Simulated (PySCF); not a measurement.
# C₃H₆FNSi: core binding energies at several levels of theory, part 2 of 4

PySCF 2.14.0. Atoms count from 0. The steps go on from the part before.

## 5. Core-electron binding energies: PBE0, X2C

Job settings and geometry (Å):

```
{"job": {"kind": "xps", "xc": "PBE0"}, "charge": 0, "multiplicity": 1}
N      2.735994     0.135941     0.361172
Si     1.549252    -0.910293    -0.329510
C     -0.192144    -0.315287    -0.158335
C     -1.327158     0.107358    -0.016471
C     -2.690686     0.595588     0.144422
F     -2.737094     1.771665     0.846487
H      2.774578     0.229975     1.370639
H      2.905627     1.033592    -0.080323
H      1.632872    -2.232256     0.353357
H      1.832041    -1.040028    -1.786917
H     -3.148305     0.755665    -0.848043
H     -3.295008    -0.159380     0.677900
```

Level: delta-SCF UKS PBE0, pcX-2 on the ionised atom, pcseg-1 elsewhere, spin-free X2C.

Log:

```text
ground state, core basis on atom 0 (N), 149 functions
  cycle   1  E = -562.14228716  |g| = 6.05e-01
  cycle   2  E = -562.07028741  |g| = 8.53e-01
  cycle   3  E = -562.21164292  |g| = 1.52e-01
  cycle   4  E = -562.21649459  |g| = 7.27e-02
  cycle   5  E = -562.21774054  |g| = 1.59e-02
  cycle   6  E = -562.21780489  |g| = 3.15e-03
  cycle   7  E = -562.21780706  |g| = 6.23e-04
  cycle   8  E = -562.21780703  |g| = 2.36e-04
  E(ground) = -562.21794930 Eh
hole in N 1s of atom 0
  cycle   1  E = -546.66751600  |g| = 1.86e+00
  cycle   2  E = -546.36826131  |g| = 1.83e+00
  cycle   3  E = -547.32652615  |g| = 2.96e-01
  cycle   4  E = -547.32730464  |g| = 2.50e-01
  cycle   5  E = -547.36012908  |g| = 4.45e-02
  cycle   6  E = -547.36104966  |g| = 1.23e-02
  cycle   7  E = -547.36114004  |g| = 2.26e-03
  cycle   8  E = -547.36114409  |g| = 1.29e-03
  cycle   9  E = -547.36114428  |g| = 5.70e-04
  cycle  10  E = -547.36114461  |g| = 1.84e-04
  E(ion) = -547.36128291 Eh   <S^2> = 0.7603   hole on atom = 1.000   binding energy = 404.270 eV
ground state, core basis on atom 1 (Si), 160 functions
  cycle   1  E = -562.27541590  |g| = 2.10e-01
  cycle   2  E = -562.27537046  |g| = 3.97e-02
  cycle   3  E = -562.27483119  |g| = 5.77e-02
  cycle   4  E = -562.27558603  |g| = 1.59e-02
  cycle   5  E = -562.27564243  |g| = 2.76e-03
  cycle   6  E = -562.27564445  |g| = 2.53e-04
  E(ground) = -562.27579894 Eh
hole in Si 1s of atom 1
  cycle   1  E = -493.40206835  |g| = 4.38e+00
  cycle   2  E = -493.69777105  |g| = 1.94e+00
  cycle   3  E = -493.98928600  |g| = 9.48e-01
  cycle   4  E = -494.32464801  |g| = 5.35e-01
  cycle   5  E = -494.46482568  |g| = 1.24e-01
  cycle   6  E = -494.47222365  |g| = 2.93e-02
  cycle   7  E = -494.47259893  |g| = 8.90e-03
  cycle   8  E = -494.47263387  |g| = 2.83e-03
  cycle   9  E = -494.47263890  |g| = 5.57e-04
  cycle  10  E = -494.47263886  |g| = 1.76e-04
  E(ion) = -494.47279550 Eh   <S^2> = 0.7517   hole on atom = 1.000   binding energy = 1845.014 eV
hole in Si 2p of atom 1
  cycle   1  E = -558.01507175  |g| = 1.23e+00
  cycle   2  E = -557.92804129  |g| = 1.03e+00
  cycle   3  E = -558.19725559  |g| = 5.20e-01
  cycle   4  E = -558.32869797  |g| = 1.47e-01
  cycle   5  E = -558.33829147  |g| = 4.48e-02
  cycle   6  E = -558.33924359  |g| = 1.23e-02
  cycle   7  E = -558.33931827  |g| = 2.41e-03
  cycle   8  E = -558.33932123  |g| = 9.48e-04
  cycle   9  E = -558.33932219  |g| = 2.91e-04
  E(ion) = -558.33948772 Eh   <S^2> = 0.7521   hole on atom = 1.002   binding energy = 107.112 eV
  2p3/2 = 106.897 eV   2p1/2 = 107.513 eV
ground state, core basis on atom 2 (C), 149 functions
  cycle   1  E = -562.20851876  |g| = 6.13e-02
  cycle   2  E = -562.20827024  |g| = 3.84e-02
  cycle   3  E = -562.20811876  |g| = 4.62e-02
  cycle   4  E = -562.20864619  |g| = 5.94e-03
  cycle   5  E = -562.20865437  |g| = 9.94e-04
  cycle   6  E = -562.20865646  |g| = 1.25e-04
  E(ground) = -562.20879761 Eh
hole in C 1s of atom 2
  cycle   1  E = -550.99148989  |g| = 1.52e+00
  cycle   2  E = -550.08727778  |g| = 1.92e+00
  cycle   3  E = -551.40009855  |g| = 6.05e-01
  cycle   4  E = -551.52529622  |g| = 2.83e-01
  cycle   5  E = -551.56343311  |g| = 6.54e-02
  cycle   6  E = -551.56543221  |g| = 2.53e-02
  cycle   7  E = -551.56575167  |g| = 7.56e-03
  cycle   8  E = -551.56586399  |g| = 5.04e-03
  cycle   9  E = -551.56594570  |g| = 2.90e-03
  cycle  10  E = -551.56597574  |g| = 1.74e-03
  cycle  11  E = -551.56597943  |g| = 4.12e-04
  E(ion) = -551.56611611 Eh   <S^2> = 0.8019   hole on atom = 1.000   binding energy = 289.602 eV
ground state, core basis on atom 3 (C), 149 functions
  cycle   1  E = -562.20922628  |g| = 6.47e-02
  cycle   2  E = -562.20834692  |g| = 6.60e-02
  cycle   3  E = -562.20895449  |g| = 4.36e-02
  cycle   4  E = -562.20943574  |g| = 1.27e-03
  cycle   5  E = -562.20943405  |g| = 3.20e-04
  E(ground) = -562.20967369 Eh
hole in C 1s of atom 3
  cycle   1  E = -550.97372899  |g| = 1.52e+00
  cycle   2  E = -549.03750362  |g| = 2.28e+00
  cycle   3  E = -551.32494886  |g| = 6.55e-01
  cycle   4  E = -551.48991201  |g| = 3.54e-01
  cycle   5  E = -551.53491488  |g| = 1.61e-01
  cycle   6  E = -551.54554733  |g| = 4.55e-02
  cycle   7  E = -551.54674522  |g| = 1.01e-02
  cycle   8  E = -551.54689394  |g| = 4.78e-03
  cycle   9  E = -551.54696319  |g| = 2.99e-03
  cycle  10  E = -551.54700244  |g| = 1.68e-03
  cycle  11  E = -551.54700544  |g| = 6.91e-04
  cycle  12  E = -551.54700505  |g| = 1.38e-04
  E(ion) = -551.54722647 Eh   <S^2> = 0.8034   hole on atom = 1.000   binding energy = 290.140 eV
ground state, core basis on atom 4 (C), 149 functions
  cycle   1  E = -562.20916515  |g| = 6.16e-02
  cycle   2  E = -562.20909402  |g| = 3.10e-02
  cycle   3  E = -562.20912153  |g| = 2.76e-02
  cycle   4  E = -562.20926104  |g| = 9.62e-03
  cycle   5  E = -562.20928390  |g| = 1.03e-03
  cycle   6  E = -562.20928473  |g| = 1.14e-04
  E(ground) = -562.20923290 Eh
hole in C 1s of atom 4
  cycle   1  E = -550.88223191  |g| = 1.51e+00
  cycle   2  E = -547.80264783  |g| = 2.49e+00
  cycle   3  E = -550.89076647  |g| = 1.04e+00
  cycle   4  E = -551.36515863  |g| = 3.64e-01
  cycle   5  E = -551.39737028  |g| = 2.24e-01
  cycle   6  E = -551.41897401  |g| = 1.10e-01
  cycle   7  E = -551.42441675  |g| = 1.82e-02
  cycle   8  E = -551.42451422  |g| = 7.90e-03
  cycle   9  E = -551.42454558  |g| = 2.20e-03
  cycle  10  E = -551.42454952  |g| = 9.89e-04
  cycle  11  E = -551.42455047  |g| = 4.48e-04
  E(ion) = -551.42446898 Eh   <S^2> = 0.7643   hole on atom = 1.000   binding energy = 293.468 eV
ground state, core basis on atom 5 (F), 149 functions
  cycle   1  E = -562.25632628  |g| = 1.11e-01
  cycle   2  E = -562.25614025  |g| = 4.98e-02
  cycle   3  E = -562.25613330  |g| = 4.95e-02
  cycle   4  E = -562.25648713  |g| = 8.70e-03
  cycle   5  E = -562.25650518  |g| = 7.72e-04
  cycle   6  E = -562.25650525  |g| = 1.66e-04
  E(ground) = -562.25645148 Eh
hole in F 1s of atom 5
  cycle   1  E = -535.93350865  |g| = 2.59e+00
  cycle   2  E = -534.29135621  |g| = 2.53e+00
  cycle   3  E = -535.94629844  |g| = 1.27e+00
  cycle   4  E = -536.74528595  |g| = 4.64e-01
  cycle   5  E = -536.77222924  |g| = 3.55e-01
  cycle   6  E = -536.83370558  |g| = 9.73e-02
  cycle   7  E = -536.83783309  |g| = 2.76e-02
  cycle   8  E = -536.83818932  |g| = 4.96e-03
  cycle   9  E = -536.83820358  |g| = 1.23e-03
  cycle  10  E = -536.83820452  |g| = 4.83e-04
  E(ion) = -536.83798870 Eh   <S^2> = 0.7563   hole on atom = 1.000   binding energy = 691.672 eV
```

Wall time 48 s (1 thread of Arm Neoverse V2, shared host); peak memory 0.58 GiB.

Binding energies by hole, beside the orbital energy of the ground state; the difference holds orbital relaxation and, for a density functional, its self-interaction error:

```csv
hole,stands for,environment,ΔSCF (eV; 2p as the shell's mean),−ε (eV),⟨S²⟩
N1s on N0,N0,"nitrogen bonded to Si, 2 H",404.27,391.3,0.760
Si1s on Si1,Si1,"silicon bonded to C, N, 2 H",1845.01,1807.1,0.752
Si2p on Si1,Si1,"silicon bonded to C, N, 2 H",107.10,99.9,0.752
C1s on C2,C2,alkyne carbon,289.60,278.2,0.802
C1s on C3,C3,alkyne carbon,290.14,278.7,0.803
C1s on C4,C4,propargylic sp3 CH2 bonded to F,293.47,281.3,0.764
F1s on F5,F5,fluorine on an sp3 carbon,691.67,674.5,0.756
```

With the spin-orbit splitting: Si1 2p3/2 106.90, 2p1/2 107.51 eV. The table gives each 2p level as the mean over the whole 2p shell (two parts 2p3/2, one part 2p1/2), which differs a little from the single hole in the log.

## 6. X-ray photoelectron lines: PBE, X2C

Settings changed since step 5:

```diff
@@ -1,2 +1,2 @@
-{"job": {"kind": "xps", "xc": "PBE0"}, "charge": 0, "multiplicity": 1}
+{"job": {"kind": "xps", "xc": "PBE"}, "charge": 0, "multiplicity": 1}
 N      2.735994     0.135941     0.361172
```

With the program's defaults for keys left out, this is: delta-SCF UKS PBE, pcX-2 on the ionised atom, pcseg-1 elsewhere, spin-free X2C.

Log:

```text
ground state, core basis on atom 0 (N), 149 functions
  cycle   1  E = -562.07658827  |g| = 7.01e-01
  cycle   2  E = -561.80451601  |g| = 1.30e+00
  cycle   3  E = -562.15503541  |g| = 3.14e-01
  cycle   4  E = -562.17846107  |g| = 1.35e-01
  cycle   5  E = -562.18263905  |g| = 4.29e-02
  cycle   6  E = -562.18311779  |g| = 8.57e-03
  cycle   7  E = -562.18313767  |g| = 2.79e-03
  cycle   8  E = -562.18314084  |g| = 8.35e-04
  cycle   9  E = -562.18314038  |g| = 2.85e-04
  E(ground) = -562.18329533 Eh
hole in N 1s of atom 0
  cycle   1  E = -546.64310966  |g| = 1.88e+00
  cycle   2  E = -541.68115522  |g| = 3.11e+00
  cycle   3  E = -546.67571977  |g| = 1.12e+00
  cycle   4  E = -547.01148459  |g| = 8.04e-01
  cycle   5  E = -547.16737083  |g| = 5.69e-01
  cycle   6  E = -547.32406854  |g| = 1.74e-01
  cycle   7  E = -547.33726334  |g| = 5.87e-02
  cycle   8  E = -547.33893894  |g| = 1.04e-02
  cycle   9  E = -547.33898675  |g| = 3.47e-03
  cycle  10  E = -547.33899261  |g| = 1.29e-03
  cycle  11  E = -547.33899454  |g| = 2.22e-04
  E(ion) = -547.33914589 Eh   <S^2> = 0.7583   hole on atom = 1.000   binding energy = 403.930 eV
ground state, core basis on atom 1 (Si), 160 functions
  cycle   1  E = -562.24119407  |g| = 2.69e-01
  cycle   2  E = -562.24059995  |g| = 6.94e-02
  cycle   3  E = -562.23469090  |g| = 1.61e-01
  cycle   4  E = -562.24127979  |g| = 3.47e-02
  cycle   5  E = -562.24153852  |g| = 4.93e-03
  cycle   6  E = -562.24154650  |g| = 1.31e-03
  cycle   7  E = -562.24154345  |g| = 2.26e-04
  E(ground) = -562.24170705 Eh
hole in Si 1s of atom 1
  cycle   1  E = -493.40306194  |g| = 4.42e+00
  cycle   2  E = -490.58825742  |g| = 3.05e+00
  cycle   3  E = -475.45894215  |g| = 4.54e+00
  cycle   4  E = -493.92344106  |g| = 1.11e+00
  cycle   5  E = -494.11350591  |g| = 8.75e-01
  cycle   6  E = -494.44881777  |g| = 2.61e-01
  cycle   7  E = -494.47398716  |g| = 1.41e-01
  cycle   8  E = -494.48085417  |g| = 7.20e-02
  cycle   9  E = -494.48351219  |g| = 1.72e-02
  cycle  10  E = -494.48367838  |g| = 3.86e-03
  cycle  11  E = -494.48368452  |g| = 1.70e-03
  cycle  12  E = -494.48368618  |g| = 4.64e-04
  E(ion) = -494.48385821 Eh   <S^2> = 0.7513   hole on atom = 1.000   binding energy = 1843.785 eV
hole in Si 2p of atom 1
  cycle   1  E = -557.99191441  |g| = 1.23e+00
  cycle   2  E = -557.30408964  |g| = 1.51e+00
  cycle   3  E = -557.90619175  |g| = 8.58e-01
  cycle   4  E = -558.26352502  |g| = 3.38e-01
  cycle   5  E = -558.31232863  |g| = 1.19e-01
  cycle   6  E = -558.31889596  |g| = 3.91e-02
  cycle   7  E = -558.31978335  |g| = 7.99e-03
  cycle   8  E = -558.31980899  |g| = 3.62e-03
  cycle   9  E = -558.31981597  |g| = 1.25e-03
  cycle  10  E = -558.31981606  |g| = 2.58e-04
  E(ion) = -558.32000026 Eh   <S^2> = 0.7513   hole on atom = 1.002   binding energy = 106.715 eV
  2p3/2 = 106.496 eV   2p1/2 = 107.120 eV
ground state, core basis on atom 2 (C), 149 functions
  cycle   1  E = -562.17336030  |g| = 7.78e-02
  cycle   2  E = -562.17187077  |g| = 8.10e-02
  cycle   3  E = -562.17140453  |g| = 9.27e-02
  cycle   4  E = -562.17354160  |g| = 1.82e-02
  cycle   5  E = -562.17362655  |g| = 3.87e-03
  cycle   6  E = -562.17363034  |g| = 4.67e-04
  E(ground) = -562.17377220 Eh
hole in C 1s of atom 2
  cycle   1  E = -550.97184628  |g| = 1.53e+00
  cycle   2  E = -547.54269833  |g| = 2.73e+00
  cycle   3  E = -551.02706786  |g| = 9.89e-01
  cycle   4  E = -551.28407781  |g| = 7.68e-01
  cycle   5  E = -551.48482240  |g| = 3.66e-01
  cycle   6  E = -551.54127516  |g| = 1.15e-01
  cycle   7  E = -551.54813356  |g| = 2.87e-02
  cycle   8  E = -551.54854593  |g| = 1.31e-02
  cycle   9  E = -551.54862670  |g| = 4.10e-03
  cycle  10  E = -551.54863560  |g| = 1.82e-03
  cycle  11  E = -551.54863840  |g| = 8.11e-04
  cycle  12  E = -551.54864045  |g| = 2.32e-04
  E(ion) = -551.54879066 Eh   <S^2> = 0.7803   hole on atom = 1.000   binding energy = 289.120 eV
ground state, core basis on atom 3 (C), 149 functions
  cycle   1  E = -562.17393721  |g| = 8.09e-02
  cycle   2  E = -562.17035192  |g| = 1.23e-01
  cycle   3  E = -562.17272130  |g| = 7.69e-02
  cycle   4  E = -562.17425691  |g| = 6.65e-03
  cycle   5  E = -562.17426671  |g| = 1.09e-03
  cycle   6  E = -562.17426891  |g| = 3.99e-04
  E(ground) = -562.17454259 Eh
hole in C 1s of atom 3
  cycle   1  E = -550.95551744  |g| = 1.53e+00
  cycle   2  E = -546.80640999  |g| = 2.90e+00
  cycle   3  E = -551.05003919  |g| = 9.33e-01
  cycle   4  E = -551.20337754  |g| = 8.37e-01
  cycle   5  E = -551.46608893  |g| = 3.64e-01
  cycle   6  E = -551.52336551  |g| = 1.19e-01
  cycle   7  E = -551.53057052  |g| = 2.40e-02
  cycle   8  E = -551.53083474  |g| = 1.24e-02
  cycle   9  E = -551.53092425  |g| = 3.78e-03
  cycle  10  E = -551.53093088  |g| = 1.44e-03
  cycle  11  E = -551.53093291  |g| = 7.89e-04
  cycle  12  E = -551.53093391  |g| = 2.97e-04
  E(ion) = -551.53119541 Eh   <S^2> = 0.7812   hole on atom = 1.000   binding energy = 289.620 eV
ground state, core basis on atom 4 (C), 149 functions
  cycle   1  E = -562.17435395  |g| = 7.68e-02
  cycle   2  E = -562.17394256  |g| = 5.55e-02
  cycle   3  E = -562.17390352  |g| = 5.40e-02
  cycle   4  E = -562.17431347  |g| = 2.81e-02
  cycle   5  E = -562.17451375  |g| = 2.71e-03
  cycle   6  E = -562.17451543  |g| = 3.44e-04
  E(ground) = -562.17444956 Eh
hole in C 1s of atom 4
  cycle   1  E = -550.86545760  |g| = 1.52e+00
  cycle   2  E = -544.98842992  |g| = 3.25e+00
  cycle   3  E = -550.46793351  |g| = 1.27e+00
  cycle   4  E = -551.19881890  |g| = 6.78e-01
  cycle   5  E = -551.13669262  |g| = 6.93e-01
  cycle   6  E = -551.39555538  |g| = 1.77e-01
  cycle   7  E = -551.40841764  |g| = 7.72e-02
  cycle   8  E = -551.41174959  |g| = 1.21e-02
  cycle   9  E = -551.41181248  |g| = 7.30e-03
  cycle  10  E = -551.41184085  |g| = 2.87e-03
  cycle  11  E = -551.41184583  |g| = 9.31e-04
  cycle  12  E = -551.41184493  |g| = 1.88e-04
  E(ion) = -551.41174985 Eh   <S^2> = 0.7620   hole on atom = 1.000   binding energy = 292.868 eV
ground state, core basis on atom 5 (F), 149 functions
  cycle   1  E = -562.22141445  |g| = 1.39e-01
  cycle   2  E = -562.22066405  |g| = 8.24e-02
  cycle   3  E = -562.22037111  |g| = 9.31e-02
  cycle   4  E = -562.22157692  |g| = 1.91e-02
  cycle   5  E = -562.22167333  |g| = 1.53e-03
  cycle   6  E = -562.22167438  |g| = 5.57e-04
  cycle   7  E = -562.22167310  |g| = 1.37e-04
  E(ground) = -562.22158490 Eh
hole in F 1s of atom 5
  cycle   1  E = -535.90612458  |g| = 2.61e+00
  cycle   2  E = -533.59741605  |g| = 2.84e+00
  cycle   3  E = -535.29836684  |g| = 1.60e+00
  cycle   4  E = -536.56270471  |g| = 7.36e-01
  cycle   5  E = -536.62353956  |g| = 6.09e-01
  cycle   6  E = -536.79276903  |g| = 2.10e-01
  cycle   7  E = -536.81242791  |g| = 7.66e-02
  cycle   8  E = -536.81568851  |g| = 7.66e-03
  cycle   9  E = -536.81571740  |g| = 2.13e-03
  cycle  10  E = -536.81571949  |g| = 6.37e-04
  cycle  11  E = -536.81571988  |g| = 1.13e-04
  E(ion) = -536.81542457 Eh   <S^2> = 0.7556   hole on atom = 1.000   binding energy = 691.337 eV
```

Run time: 24 s. Hardware: 1 thread of Arm Neoverse V2, shared host; peak memory 0.52 GiB.

Binding energies by hole, beside the orbital energy of the ground state; the difference holds orbital relaxation and, for a density functional, its self-interaction error:

```csv
hole,stands for,environment,ΔSCF (eV; 2p as the shell's mean),−ε (eV),⟨S²⟩
N1s on N0,N0,"nitrogen bonded to Si, 2 H",403.93,380.4,0.758
Si1s on Si1,Si1,"silicon bonded to C, N, 2 H",1843.78,1783.9,0.751
Si2p on Si1,Si1,"silicon bonded to C, N, 2 H",106.70,94.4,0.751
C1s on C2,C2,alkyne carbon,289.12,268.9,0.780
C1s on C3,C3,alkyne carbon,289.62,269.4,0.781
C1s on C4,C4,propargylic sp3 CH2 bonded to F,292.87,271.9,0.762
F1s on F5,F5,fluorine on an sp3 carbon,691.34,660.4,0.756
```

With the spin-orbit splitting: Si1 2p3/2 106.50, 2p1/2 107.12 eV. The table gives each 2p level as the mean over the whole 2p shell (two parts 2p3/2, one part 2p1/2), which differs a little from the single hole in the log.

[end of part 2 of 4]
